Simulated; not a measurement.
Task: an atomisation energy of C3H8Ge, SMILES C1[CH2][GeH2][CH2]1, with the Python package of the program (0.2.0). Give the script and its output. Use (for the species named): B3LYP, def2-SVP basis, multiplicity 1, D3BJ dispersion.

```yaml
atoms:
  - { symbol: C, position_ang: [-0.8614, 0.3892, -0.5508] }
  - { symbol: C, position_ang: [0.2251, 1.1034, 0.2018] }
  - { symbol: Ge, position_ang: [1.0744, -0.5487, 0.6736] }
  - { symbol: C, position_ang: [-0.3902, -1.0004, -0.3497] }
  - { symbol: H, position_ang: [-0.8981, 0.7028, -1.6570] }
  - { symbol: H, position_ang: [-1.8964, 0.6507, -0.0925] }
  - { symbol: H, position_ang: [0.8959, 1.7312, -0.4535] }
  - { symbol: H, position_ang: [-0.0939, 1.6706, 1.0924] }
  - { symbol: H, position_ang: [2.4336, -0.7656, -0.0442] }
  - { symbol: H, position_ang: [0.9658, -0.8918, 2.2155] }
  - { symbol: H, position_ang: [-0.2028, -1.5142, -1.2770] }
  - { symbol: H, position_ang: [-1.1751, -1.5821, 0.2753] }
```

`c3h8ge_tae.py`
```python
"""Atomisation energy of C3H8Ge at the given geometry."""

from collections import Counter
from dataclasses import dataclass

import dft as az
from ase import Atoms


@dataclass
class Settings:
    basis: str = "def2-SVP"
    functional: str = "B3LYP"
    dispersion: str = "d3bj"


cfg = Settings()


def single_point(molecule, charge=0, unpaired=0):
    calc = (
        molecule.calculation()
        .basis(gaussian=cfg.basis)
        .functional(cfg.functional, dispersion=cfg.dispersion)
    )
    if charge:
        calc = calc.charge(charge)
    if unpaired:
        calc = calc.spin("collinear", total=unpaired)
    return calc.run().report["free_energy_ev"]


def main() -> None:
    atoms = Atoms(["C", "C", "Ge", "C", "H", "H", "H", "H", "H", "H", "H", "H"], positions=[
        [-0.8614, 0.3892, -0.5508],
        [0.2251, 1.1034, 0.2018],
        [1.0744, -0.5487, 0.6736],
        [-0.3902, -1.0004, -0.3497],
        [-0.8981, 0.7028, -1.657],
        [-1.8964, 0.6507, -0.0925],
        [0.8959, 1.7312, -0.4535],
        [-0.0939, 1.6706, 1.0924],
        [2.4336, -0.7656, -0.0442],
        [0.9658, -0.8918, 2.2155],
        [-0.2028, -1.5142, -1.277],
        [-1.1751, -1.5821, 0.2753],
    ])
    system = az.Crystal.molecule_from_ase(atoms)

    # unpaired electrons of the ground-state atoms
    unpaired = {"C": 2, "Ge": 2, "H": 1}
    counts = Counter(site.symbol for site in system.cartesian_sites)
    atom_energy = {s: single_point(az.Crystal.molecule().atom(s, (0, 0, 0)), 0, unpaired[s]) for s in counts}
    whole = single_point(system, 0, 0)
    for s, e in atom_energy.items():
        print(f"{s:2s} x{counts[s]}  {e:14.5f} eV")
    print(f"C3H8Ge: {whole:.5f} eV")
    split = sum(counts[s] * e for s, e in atom_energy.items()) - whole
    print(f"atomisation energy (no zero-point term): {split:.3f} eV, {split / sum(counts.values()):.3f} eV an atom")


if __name__ == "__main__":
    main()
```

```console
$ python c3h8ge_tae.py
C  x3     -1028.97301 eV
Ge x1    -56509.99329 eV
H  x8       -13.63995 eV
C3H8Ge: -59750.45182 eV
atomisation energy (no zero-point term): 44.420 eV, 3.702 eV an atom
```

44.420 eV from the electronic energies, without the zero-point term.

Caveats:
- Total energies depend on the basis set; only differences at equal settings carry meaning.
- The geometry is a force-field or estimated start, not a minimum of this method, and the basis set is short of its limit. All parts are taken at fixed geometry, without zero-point energy.
- b3lyp holds the VWN-RPA fit, as in Gaussian; the form of ORCA and Turbomole is b3lyp5.
- The whole script took 3.9 s on 1 thread of Intel(R) Xeon(R) Platinum 8375C CPU @ 2.90GHz (Ice Lake) (shared host), peak memory 0.31 GiB.
